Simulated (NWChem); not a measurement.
# imidazole (C3H4N2); SMILES c1c[nH]cn1

```xyz
9

C     -0.9903    -0.6186     0.0000
C     -0.8768     0.7513     0.0000
N      0.4722     0.9939     0.0000
C      1.1001    -0.2123     0.0000
N      0.2446    -1.2028     0.0000
H     -1.9050    -1.2103     0.0000
H     -1.6140     1.5501     0.0000
H      0.9159     1.9027     0.0000
H      2.1867    -0.3029     0.0000
```
Atoms are numbered in this order, from 1.

All runs: NWChem. Medium grid unless said otherwise, to which SCAN and Minnesota functionals are sensitive. The geometry was optimised at PBE0/def2-SVP. Total energies of different functionals are on different scales.

```json
[
 {"level": "PBE/def2-TZVP", "energy (Ha)": "-226.0333", "highest occupied level (eV)": "-5.63", "orbital gap (eV)": "5.28", "dipole (D)": "3.69"},
 {"level": "B3LYP/def2-TZVP", "energy (Ha)": "-226.3071", "highest occupied level (eV)": "___", "orbital gap (eV)": "___", "dipole (D)": "3.76"},
 {"level": "Hartree-Fock/def2-TZVP", "energy (Ha)": "-224.9000", "highest occupied level (eV)": "-8.68", "orbital gap (eV)": "12.09", "dipole (D)": "3.89"},
 {"level": "PBE0/def2-TZVP", "energy (Ha)": "-226.0429", "highest occupied level (eV)": "-6.66", "orbital gap (eV)": "7.32", "dipole (D)": "3.77"},
 {"level": "PW6B95/def2-TZVP", "energy (Ha)": "-226.5905", "highest occupied level (eV)": "-6.73", "orbital gap (eV)": "7.48", "dipole (D)": "3.74"},
 {"level": "r2SCAN/def2-TZVP", "energy (Ha)": "-226.1780", "highest occupied level (eV)": "-5.78", "orbital gap (eV)": "5.65", "dipole (D)": "3.75"}
]
```

Task: Fill in the missing entries.

Result: 
- B3LYP/def2-TZVP, highest occupied level (eV): -6.46
- B3LYP/def2-TZVP, orbital gap (eV): 6.86
